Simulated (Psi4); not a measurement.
# doublet BaO+ at 3 levels

Wanted: a comparison of 3 runs (U-wB97X-V/def2-TZVP, UB3LYP/def2-TZVP, UMP3/def2-TZVP) of doublet BaO+. 

The calculation is run with Psi4 1.11.

1 further run of the same task is left out (it didn't finish).

### Step 1. The molecule

The species is BaO+ (2 atoms), meant as a doublet with charge +1. SMILES of the parent species: `[O][Ba]`. The shape is that of a PBE0-D4/def2-TZVP optimisation. That shape belongs to the parent species and isn't relaxed for this state.

Bond lengths: O1–Ba2 1.925 Å.

### Step 2. A single-point energy at U-wB97X-V/def2-TZVP (core potential) (run 1)

File run_ase.py:

```python
import numpy as np
from ase.calculators.psi4 import Psi4
from ase import Atoms

atoms = Atoms(['O', 'Ba'], positions=[
    [0.000000, 0.000000, 0.087670],
    [0.000000, 0.000000, 2.013040],
])
calc = Psi4(atoms=atoms, method='wb97x-v', basis='def2-TZVP', memory='1600MB', num_threads=1, charge=1, multiplicity=2, label='psi4-calc', reference='uks')
calc.psi4.set_options({'puream': True, 'e_convergence': 1e-09, 'd_convergence': 1e-08, 'scf_type': 'pk', 'dft_radial_points': 99, 'dft_spherical_points': 590, 'maxiter': 100})
atoms.calc = calc

print(f'energy: {atoms.get_potential_energy():.6f} eV')
```

Run with:

```sh
$ python run_ase.py
```

psi4-calc.dat:

```text
[...]
    !!!  WARNING: ECP capability is in beta. Please check occupations closely.  !!!
[...]
  Running in c1 symmetry.
[...]
  Nuclear repulsion =   21.987554004477058
[...]
  Multiplicity = 2
[...]
  Nalpha       = 9
  Nbeta        = 8
[...]
    Number of basis functions: 71
[...]
   @UKS iter   1:  -100.22487599286293   -7.05722e-02   1.01077e-02 DIIS/ADIIS
[...]
   @UKS iter  12:  -100.46553853556964   -6.87805e-12   4.57082e-09 DIIS
[...]
   @S^2 Observed:                7.543453435E-01
[...]
    Orbital Energies [Eh]
    ---------------------
    Alpha Occupied:
       1A    -19.404879     2A     -1.648510     3A     -1.285570
       4A     -1.022169     5A     -1.022169     6A     -0.977751
       7A     -0.625183     8A     -0.615392     9A     -0.615392
    Alpha Virtual:
      10A     -0.158470    11A     -0.110284    12A     -0.110282
      13A     -0.103684    14A     -0.103684    15A     -0.091445
      16A     -0.060750    17A     -0.060750    18A     -0.039014
      19A     -0.030272    20A     -0.013511    21A     -0.013511
      22A      0.010998    23A      0.011006    24A      0.014799
      25A      0.017206    26A      0.017206    27A      0.050718
[...]
  @UKS Final Energy:  -100.46553853556964
   => Energetics <=
    Nuclear Repulsion Energy =             21.9875540044770581
    One-Electron Energy =                -186.0608228655988512
    Two-Electron Energy =                  71.6478010571444770
    DFT Exchange-Correlation Energy =      -8.1087111275587862
    Empirical Dispersion Energy =           0.0000000000000000
    VV10 Nonlocal Energy =                  0.0686403959664637
    Total Energy =                       -100.4655385355696353
[...]
 Multipole Moments:
 ------------------------------------------------------------------------------------
     Multipole            Electronic (a.u.)      Nuclear  (a.u.)        Total (a.u.)
 ------------------------------------------------------------------------------------
 L = 1.  Multiply by 2.5417464519 to convert [e a0] to [Debye]
 Dipole X            :          0.0000008            0.0000000            0.0000008
 Dipole Y            :         -0.0000009            0.0000000           -0.0000009
 Dipole Z            :         24.3038046          -22.3008042            2.0030003
 Magnitude           :                                                    2.0030003
[...]
```

On the terminal:

```text
energy: -2733.806551 eV
```

Wall time 20 s (1 thread of AMD EPYC 7R43 (Zen 3), shared host); peak memory 0.49 GiB.

### Step 3. A single-point energy at UB3LYP/def2-TZVP (core potential) (run 2)

File bao.xyz:

```xyz
2
BaO
O      0.000000     0.000000     0.087670
Ba     0.000000     0.000000     2.013040
```

File calc.py:

```python
import psi4

psi4.set_memory(1600000000)
psi4.set_num_threads(1)
psi4.set_output_file('run.log', False)

with open('bao.xyz') as f:
    atoms = ''.join(f.readlines()[2:])
mol = psi4.geometry('1 2\n' + atoms + 'symmetry c1\nno_reorient\nno_com')

psi4.set_options({
    'reference': 'uks',
    'puream': True,
    'e_convergence': 1e-09,
    'd_convergence': 1e-08,
    'scf_type': 'pk',
    'dft_radial_points': 99,
    'dft_spherical_points': 590,
    'maxiter': 100,
})

e, wfn = psi4.energy("b3lyp/def2-TZVP", return_wfn=True)
psi4.oeprop(wfn, "LOWDIN_CHARGES", "MAYER_INDICES", "DIPOLE", title="B3LYP")
print('E =', round(e, 9))
for k, v in sorted(psi4.core.scalar_variables().items()):
    print(f'{k:45s} {v:18.10f}')
```

Run with:

```sh
$ python calc.py
```

run.log:

```text
[...]
    !!!  WARNING: ECP capability is in beta. Please check occupations closely.  !!!
[...]
  Running in c1 symmetry.
[...]
  Nuclear repulsion =   21.987554004477058
[...]
  Multiplicity = 2
[...]
  Nalpha       = 9
  Nbeta        = 8
[...]
    Number of basis functions: 71
[...]
   @UKS iter   1:  -100.26092307950071    3.77498e-02   1.08516e-02 ADIIS/DIIS
[...]
   @UKS iter  12:  -100.51383080609504   -1.86162e-12   2.23711e-09 DIIS
[...]
   @S^2 Observed:                7.539956135E-01
[...]
    Orbital Energies [Eh]
    ---------------------
    Alpha Occupied:
       1A    -19.328443     2A     -1.519288     3A     -1.163172
       4A     -0.915259     5A     -0.915259     6A     -0.868145
       7A     -0.531389     8A     -0.513530     9A     -0.513530
    Alpha Virtual:
      10A     -0.228250    11A     -0.194793    12A     -0.194793
      13A     -0.165916    14A     -0.165916    15A     -0.149763
      16A     -0.121901    17A     -0.121901    18A     -0.093174
      19A     -0.063477    20A     -0.043858    21A     -0.043858
      22A     -0.037536    23A     -0.031715    24A     -0.031715
      25A     -0.027452    26A     -0.027451    27A     -0.019484
[...]
  @UKS Final Energy:  -100.51383080609504
   => Energetics <=
    Nuclear Repulsion Energy =             21.9875540044770581
    One-Electron Energy =                -186.0918630561572229
    Two-Electron Energy =                  73.4863323657500871
    DFT Exchange-Correlation Energy =      -9.8958541201649748
    Empirical Dispersion Energy =           0.0000000000000000
    VV10 Nonlocal Energy =                  0.0000000000000000
    Total Energy =                       -100.5138308060950436
[...]
 Multipole Moments:
 ------------------------------------------------------------------------------------
     Multipole            Electronic (a.u.)      Nuclear  (a.u.)        Total (a.u.)
 ------------------------------------------------------------------------------------
 L = 1.  Multiply by 2.5417464519 to convert [e a0] to [Debye]
 Dipole X            :          0.0000002            0.0000000            0.0000002
 Dipole Y            :         -0.0000001            0.0000000           -0.0000001
 Dipole Z            :        -33.9964032           39.3663211            5.3699180
 Magnitude           :                                                    5.3699180
[...]
```

Standard output:

```text
E = -100.513830806
CURRENT ENERGY                                   -100.5138308061
CURRENT REFERENCE ENERGY                         -100.5138308061
DD SOLVATION ENERGY                                 0.0000000000
DFT FUNCTIONAL TOTAL ENERGY                      -100.5138308061
DFT TOTAL ENERGY                                 -100.5138308061
DFT VV10 ENERGY                                     0.0000000000
DFT XC ENERGY                                      -9.8958541202
GRID ELECTRONS ALPHA                                9.0000001025
GRID ELECTRONS BETA                                 8.0000000504
GRID ELECTRONS TOTAL                               17.0000001529
NUCLEAR REPULSION ENERGY                           21.9875540045
ONE-ELECTRON ENERGY                              -186.0918630562
PCM POLARIZATION ENERGY                             0.0000000000
PE ENERGY                                           0.0000000000
SCF ITERATION ENERGY                             -100.5138308061
SCF ITERATIONS                                     12.0000000000
SCF TOTAL ENERGY                                 -100.5138308061
TWO-ELECTRON ENERGY                                73.4863323658
XC GRID RADIAL POINTS                              99.0000000000
XC GRID SPHERICAL POINTS                          590.0000000000
XC GRID TOTAL POINTS                           111889.0000000000
```

Wall time 11 s (1 thread of AMD EPYC 7R43 (Zen 3), shared host); peak memory 0.45 GiB.

### Step 4. The energy at UMP3/def2-TZVP (core potential) (run 3)

File bao.py:

```python
import psi4

psi4.set_memory(1600000000)
psi4.set_num_threads(1)
psi4.set_output_file('bao.out', False)

m = psi4.geometry("""
1 2
O      0.000000     0.000000     0.087670
Ba     0.000000     0.000000     2.013040
units angstrom
symmetry c1
""")

options = {'reference': 'uhf', 'puream': True, 'e_convergence': 1e-09, 'd_convergence': 1e-08, 'scf_type': 'pk', 'num_frozen_docc': 1, 'maxiter': 100, 'mp_type': 'conv'}
psi4.set_options(options)

energy_value, wavefunction = psi4.energy("mp3/def2-TZVP", molecule=m, return_wfn=True)
print('E =', round(energy_value, 9))
for k, v in sorted(psi4.core.scalar_variables().items()):
    print(f'{k:45s} {v:18.10f}')
```

Run with:

```sh
$ python bao.py
```

bao.out:

```text
[...]
    !!!  WARNING: ECP capability is in beta. Please check occupations closely.  !!!
[...]
  Running in c1 symmetry.
[...]
  Nuclear repulsion =   21.987554004477058
[...]
  Multiplicity = 2
[...]
  Nalpha       = 9
  Nbeta        = 8
[...]
    Number of basis functions: 71
[...]
   @UHF iter   1:   -99.61192374880709   -2.67733e-01   8.40477e-03 ADIIS/DIIS
[...]
   @UHF iter  14:   -99.81506826926091   -9.52127e-13   2.74578e-09 DIIS
[...]
   @S^2 Observed:                7.635199847E-01
[...]
    Orbital Energies [Eh]
    ---------------------
    Alpha Occupied:
       1A    -20.740985     2A     -1.797539     3A     -1.495654
       4A     -1.068201     5A     -1.068201     6A     -1.063801
       7A     -0.702415     8A     -0.685614     9A     -0.685614
    Alpha Virtual:
      10A     -0.149086    11A     -0.101270    12A     -0.101270
      13A     -0.087516    14A     -0.087516    15A     -0.087268
      16A     -0.046809    17A     -0.046809    18A     -0.033304
      19A     -0.023773    20A     -0.010113    21A     -0.010113
      22A      0.025294    23A      0.025294    24A      0.026330
      25A      0.042014    26A      0.042014    27A      0.091361
[...]
  @UHF Final Energy:   -99.81506826926091
   => Energetics <=
    Nuclear Repulsion Energy =             21.9875540044770581
    One-Electron Energy =                -186.0859209574517763
    Two-Electron Energy =                  64.2832986837138094
    Total Energy =                        -99.8150682692609053
  UHF NO Occupations:
  HONO-2 :    7  A 1.9985369
  HONO-1 :    8  A 1.9975657
[...]
 Multipole Moments:
 ------------------------------------------------------------------------------------
     Multipole            Electronic (a.u.)      Nuclear  (a.u.)        Total (a.u.)
 ------------------------------------------------------------------------------------
 L = 1.  Multiply by 2.5417464519 to convert [e a0] to [Debye]
 Dipole X            :          0.0000005            0.0000000            0.0000005
 Dipole Y            :         -0.0000005            0.0000000           -0.0000005
 Dipole Z            :         24.4411535          -22.3008042            2.1403492
 Magnitude           :                                                    2.1403492
[...]
	SCS-MP2 Total Energy (a.u.)        :  -100.15608142702865
	SOS-MP2 Total Energy (a.u.)        :  -100.15107631508175
[...]
	SOS-PI-MP2 Total Energy (a.u.)     :  -100.17692308783721
[...]
	MP2 Total Energy (a.u.)            :  -100.16609165092247
[...]
	SCS-MP3 Total Energy (a.u.)        :  -100.16034552181344
[...]
	MP3 Total Energy (a.u.)            :  -100.18314803006164
[...]
```

Run time: 11 s. Hardware: 1 thread of AMD EPYC 7R43 (Zen 3), shared host; peak memory 0.45 GiB.

### Step 5. All runs side by side

```tsv
run	level	properties	frozen core orbitals	energy (Eh)	HOMO energy (eV)	LUMO energy (eV)	⟨S²⟩	wall time
1	U-wB97X-V/def2-TZVP (core potential)	–	0	-100.465539	-16.08	-6.52	0.754	20 s
2	UB3LYP/def2-TZVP (core potential)	(lowdin, mayer, dipole)	0	-100.513831	-13.37	-9.33	0.754	11 s
3	UMP3/def2-TZVP (core potential)	–	1	-100.183148	-17.34	-4.06	0.764	11 s
```

### Step 6. Summary of results

```
                                                         quantity          value
                                              run 3: total energy  -100.18315 Eh
run 3: HOMO energy (Hartree–Fock orbitals) (highest over α and β)      -17.34 eV
 run 3: LUMO energy (Hartree–Fock orbitals) (lowest over α and β)       -4.06 eV
                run 3: correlation energy (1 core orbital frozen)     -368.1 mEh
                         run 3: ⟨S²⟩ of the reference determinant          0.764
```

Totals of different functionals can't be ranked against each other. All runs together took 42 s, the longest 20 s.
